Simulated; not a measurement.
# Cs2Hf: one candidate structure

Aim: relax Cs2Hf from this start, cubic Laves (C15) type (Fd-3m, No. 227), and see where it ends.

Method: DFT PBE, scalar-relativistic, plane waves, PAW.

## 1. The system as given

Symmetry: Fd-3m, No. 227, cubic system. Conventional cell: a = 9.625 Å, b = 9.625 Å, c = 9.625 Å, α = 90.00°, β = 90.00°, γ = 90.00°. Cs (site symmetry -3m) has 6 Cs at 3.40 Å as nearest neighbours. Around Hf (site symmetry -43m) lie 12 Cs at 3.99 Å and 4 Hf at 4.17 Å.

Structure file:

```cif
data_structure
_symmetry_space_group_name_H-M 'P 1'
_symmetry_Int_Tables_number 1
_cell_length_a 6.8056
_cell_length_b 6.8056
_cell_length_c 6.8056
_cell_angle_alpha 60.000
_cell_angle_beta 60.000
_cell_angle_gamma 60.000
_cell_volume 222.89
loop_
_atom_site_label
_atom_site_type_symbol
_atom_site_fract_x
_atom_site_fract_y
_atom_site_fract_z
_atom_site_occupancy
Cs1 Cs 0.62500 0.62500 0.62500 1
Cs2 Cs 0.12500 0.62500 0.62500 1
Cs3 Cs 0.62500 0.62500 0.12500 1
Cs4 Cs 0.62500 0.12500 0.62500 1
Hf1 Hf 0.00000 0.00000 0.00000 1
Hf2 Hf 0.25000 0.25000 0.25000 1
```

## 2. A first look at the start

The input, input.yaml:

```yaml
crystal:
  lattice:
    - [0.0, 4.8122881343, 4.8122881343]
    - [4.8122881343, 0.0, 4.8122881343]
    - [4.8122881343, 4.8122881343, 0.0]
  atoms:
    - { symbol: Cs, position: [0.625, 0.625, 0.625] }
    - { symbol: Cs, position: [0.125, 0.625, 0.625] }
    - { symbol: Cs, position: [0.625, 0.625, 0.125] }
    - { symbol: Cs, position: [0.625, 0.125, 0.625] }
    - { symbol: Hf, position: [0.0, 0.0, 0.0] }
    - { symbol: Hf, position: [0.25, 0.25, 0.25] }
basis:
  ecutwfc: 420
kpoints:
  mp_grid: { grid: [4, 4, 4] }
hamiltonian:
  xc: pbe
scf:
  occupations: { method: gaussian, width: 0.1 }
  lower_state_search: "off"
output:
  forces: true
  stress: true
  eigenvalues: true
```

On the command line:

```
> dft run input.yaml --threads 1 --pin off --max-ram 2560MiB --backend cpu --events-out ev --progress --plain --runs-dir out
```

Standard output, cut to the lines that bear on the results:

```text
[...]
SCF converged after 9 iterations
Free energy (F): -54115.433768 eV
[...]
E sigma→0 (E₀):  -54115.415464 eV
Entropy (-TS):   -0.036607 eV (-6.101 meV/atom)
Fermi energy:    10.564281 eV
[...]
--- Forces (eV/Å), atoms counted from 1 ---
  atom   1  Cs     0.00000000    -0.00000000     0.00000000
  atom   2  Cs     0.00000000    -0.00000000     0.00000000
  atom   3  Cs     0.00000000    -0.00000000    -0.00000000
  atom   4  Cs     0.00000000    -0.00000000    -0.00000000
  atom   5  Hf     0.00000000     0.00000000     0.00000000
  atom   6  Hf    -0.00000000     0.00000000     0.00000000
[...]
--- Stress (GPa, compression-positive) ---
        2.472225      -0.000000       0.000000
       -0.000000       2.472225      -0.000000
        0.000000       0.000000       2.472225
  P = ⅓ Tr σ = 2.4722 GPa (24.722 kbar)
--- Band table (eV; the first three rows and the last of 8) ---
[...]
```

It took 8.6 s on 1 thread of Arm Neoverse V1, shared host; peak memory 0.48 GiB.

Read-out: pressure 2.5 GPa, largest force 0.00 eV/Å, gap on this mesh none (metal). The gap decides the next run's mesh: 8×8×8 points.

[end of part 1 of 3]
